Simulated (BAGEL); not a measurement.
# BSiH4OF (SMILES FBO[SiH3]): HF/6-31G(d) (density fitting with qzvpp-jkfit, spherical functions)

What is the vertical singlet–triplet gap of BSiH4OF at HF/6-31G* (density fitting with qzvpp-jkfit, spherical functions)? 

Program for the calculation: BAGEL 1.2.2.

7 further runs of the same task are left out: 4 that didn't finish, 3 set aside as unsound or not needed.

### Step 1. The system as given

BSiH4OF has 8 atoms, charge 0, and is taken as a singlet. SMILES: `FBO[SiH3]`. The shape is that of a PBE0-D4/def2-TZVP optimisation. This is one conformer, not always the lowest.

Bond lengths: F1–B2 1.324 Å, B2–O3 1.342 Å, O3–Si4 1.655 Å, B2–H5 1.198 Å, Si4–H6 1.481 Å, Si4–H7 1.485 Å, Si4–H8 1.481 Å. Angles: F1–B2–O3 118.3°, B2–O3–Si4 134.0°, F1–B2–H5 118.6°, O3–B2–H5 123.1°, O3–Si4–H6 108.0°, O3–Si4–H7 110.1°, O3–Si4–H8 108.0°, H6–Si4–H7 110.3°, H6–Si4–H8 110.2°, H7–Si4–H8 110.3°.

### Step 2. The energy at HF/6-31G(d) (density fitting with qzvpp-jkfit, spherical functions)

hf.json reads:

```json
{ "bagel": [

{
  "title": "molecule",
  "basis": "6-31gs.json",
  "df_basis": "qzvpp-jkfit",
  "angstrom": true,
  "geometry": [
    { "atom": "F", "xyz": [   -1.599400,   -1.699200,    1.426100 ] },
    { "atom": "B", "xyz": [   -0.685400,   -0.787600,    1.133000 ] },
    { "atom": "O", "xyz": [   -0.487500,   -0.477100,   -0.157600 ] },
    { "atom": "Si", "xyz": [    0.521000,    0.572800,   -0.945400 ] },
    { "atom": "H", "xyz": [   -0.075300,   -0.278500,    2.029800 ] },
    { "atom": "H", "xyz": [   -0.317100,    1.531000,   -1.702400 ] },
    { "atom": "H", "xyz": [    1.370700,    1.295700,    0.034600 ] },
    { "atom": "H", "xyz": [    1.365000,   -0.214300,   -1.873700 ] }
  ]
},
{ "title": "hf" },
{ "title": "print", "file": "orbitals.molden", "orbitals": true }

]}
```

The basis set 6-31G* is read from a file made from the Basis Set Exchange's data (not shown).

Started as:

```sh
BAGEL_NUM_THREADS=1 BAGEL hf.json > hf.out
```

Standard output:

```text
* using 1 threads per process

  ===============================================================
  ===============================================================

  *** Geometry ***

  { "atom" : "F", "xyz" : [     -3.022428,     -3.211023,      2.694938 ] },
  { "atom" : "B", "xyz" : [     -1.295218,     -1.488348,      2.141060 ] },
  { "atom" : "O", "xyz" : [     -0.921241,     -0.901588,     -0.297821 ] },
  { "atom" : "Si", "xyz" : [      0.984547,      1.082435,     -1.786547 ] },
  { "atom" : "H", "xyz" : [     -0.142296,     -0.526289,      3.835766 ] },
  { "atom" : "H", "xyz" : [     -0.599232,      2.893171,     -3.217070 ] },
  { "atom" : "H", "xyz" : [      2.590248,      2.448518,      0.065385 ] },
  { "atom" : "H", "xyz" : [      2.579476,     -0.404968,     -3.540780 ] },

  Number of auxiliary basis functions:      429

  Since a DF basis is specified, we compute 2- and 3-index integrals:
    o Being stored without compression. Storage requirement is 0.016 GB

  Number of basis functions:       68
  Number of electrons      :       40

    * METHOD: MOLECULE                             0.16

  *** RHF ***

  === Nuclear Repulsion ===
   151.7843657703

      * DIIS with orbital gradients will be used.

  === RHF iteration (6-31gs.json) ===
      0       -490.15095906          0.02537273           0.04
      1       -490.29675261          0.01649202           0.04
      2       -490.37337208          0.00162962           0.04
      3       -490.37460805          0.00049897           0.04
      4       -490.37468853          0.00010537           0.04
      5       -490.37469330          0.00002411           0.04
      6       -490.37469357          0.00000733           0.04
      7       -490.37469361          0.00000153           0.04
      8       -490.37469361          0.00000056           0.04
      9       -490.37469361          0.00000024           0.04
     10       -490.37469361          0.00000006           0.04
     11       -490.37469361          0.00000003           0.04
     12       -490.37469361          0.00000001           0.04
    * SCF iteration converged.

    * Permanent dipole moment:
           (   -0.569010,    -0.565932,     0.167042) a.u.

    * METHOD: HF                                   0.68

    * METHOD: PRINT                                0.01

  ===============================================================
```

Wall time 1 s (1 thread of Arm Neoverse V2, shared host); peak memory 0.088 GiB.

### Step 3. The triplet, same level

calc.json reads:

```json
{ "bagel" : [

{
  "title" : "molecule",
  "basis" : "6-31gs.json",
  "df_basis" : "qzvpp-jkfit",
  "angstrom" : "true",
  "geometry" : [
    { "atom" : "F", "xyz" : [      -1.599400,      -1.699200,       1.426100 ] },
    { "atom" : "B", "xyz" : [      -0.685400,      -0.787600,       1.133000 ] },
    { "atom" : "O", "xyz" : [      -0.487500,      -0.477100,      -0.157600 ] },
    { "atom" : "Si", "xyz" : [       0.521000,       0.572800,      -0.945400 ] },
    { "atom" : "H", "xyz" : [      -0.075300,      -0.278500,       2.029800 ] },
    { "atom" : "H", "xyz" : [      -0.317100,       1.531000,      -1.702400 ] },
    { "atom" : "H", "xyz" : [       1.370700,       1.295700,       0.034600 ] },
    { "atom" : "H", "xyz" : [       1.365000,      -0.214300,      -1.873700 ] }
  ]
},

{
  "title" : "uhf",
  "nopen" : 2
},

{
  "title" : "print",
  "file" : "orbitals.molden",
  "orbitals" : "true"
}

]}
```

The basis set 6-31G* is read from a file made from the Basis Set Exchange's data (not shown).

Started as:

```sh
BAGEL_NUM_THREADS=1 BAGEL calc.json > calc.out
```

Standard output:

```text
* using 1 threads per process

  ===============================================================
  ===============================================================

  *** Geometry ***

  { "atom" : "F", "xyz" : [     -3.022428,     -3.211023,      2.694938 ] },
  { "atom" : "B", "xyz" : [     -1.295218,     -1.488348,      2.141060 ] },
  { "atom" : "O", "xyz" : [     -0.921241,     -0.901588,     -0.297821 ] },
  { "atom" : "Si", "xyz" : [      0.984547,      1.082435,     -1.786547 ] },
  { "atom" : "H", "xyz" : [     -0.142296,     -0.526289,      3.835766 ] },
  { "atom" : "H", "xyz" : [     -0.599232,      2.893171,     -3.217070 ] },
  { "atom" : "H", "xyz" : [      2.590248,      2.448518,      0.065385 ] },
  { "atom" : "H", "xyz" : [      2.579476,     -0.404968,     -3.540780 ] },

  Number of auxiliary basis functions:      429

  Since a DF basis is specified, we compute 2- and 3-index integrals:
    o Being stored without compression. Storage requirement is 0.016 GB

  Number of basis functions:       68
  Number of electrons      :       40

    * METHOD: MOLECULE                             0.17

  *** Open-shell HF ***

  === Nuclear Repulsion ===
   151.7843657703

      * DIIS with orbital gradients will be used.

  === UHF iteration (6-31gs.json) ===
      0       -489.61697269          0.05595809           0.09
      1       -489.51018776          0.06994726           0.09
      2       -489.56173889          0.06439487           0.09
      3       -490.01888206          0.01260608           0.09
      4       -490.04204174          0.00451955           0.09
      5       -490.04908861          0.00154167           0.09
      6       -490.05076398          0.00129172           0.09
      7       -490.05180555          0.00105690           0.09
      8       -490.05293001          0.00079240           0.09
      9       -490.05422562          0.00047624           0.09
[... 36 lines of this table left out ...]
     46       -490.05494425          0.00000002           0.09
     47       -490.05494425          0.00000001           0.09
     48       -490.05494425          0.00000001           0.09
     49       -490.05494425          0.00000001           0.09
    * SCF iteration converged.

    * S^2 (UHF) is 2.0379

    * Permanent dipole moment:
           (   -0.046337,    -0.046423,     0.314349) a.u.

    * METHOD: UHF                                  4.46

    * METHOD: PRINT                                0.01

  ===============================================================
```

It took 4.8 s on 1 thread of Arm Neoverse V2, shared host; peak memory 0.088 GiB.

### Step 4. Results

At HF/6-31G* (density fitting with qzvpp-jkfit, spherical functions):

| quantity | value |
| --- | --- |
| singlet: total energy | -490.37469 Eh |
| singlet: dipole moment | 2.08 D |
| singlet: HOMO energy | -12.97 eV |
| singlet: LUMO energy | 3.55 eV |
| singlet: HOMO–LUMO gap | 16.52 eV |
| triplet: total energy | -490.05494 Eh |
| triplet: dipole moment | 0.82 D |
| triplet: ⟨S²⟩ | 2.038 |
| vertical energy of the triplet above the singlet | 8.701 eV |

In words: At this shape the triplet lies 8.70 eV (840 kJ/mol) above the singlet.
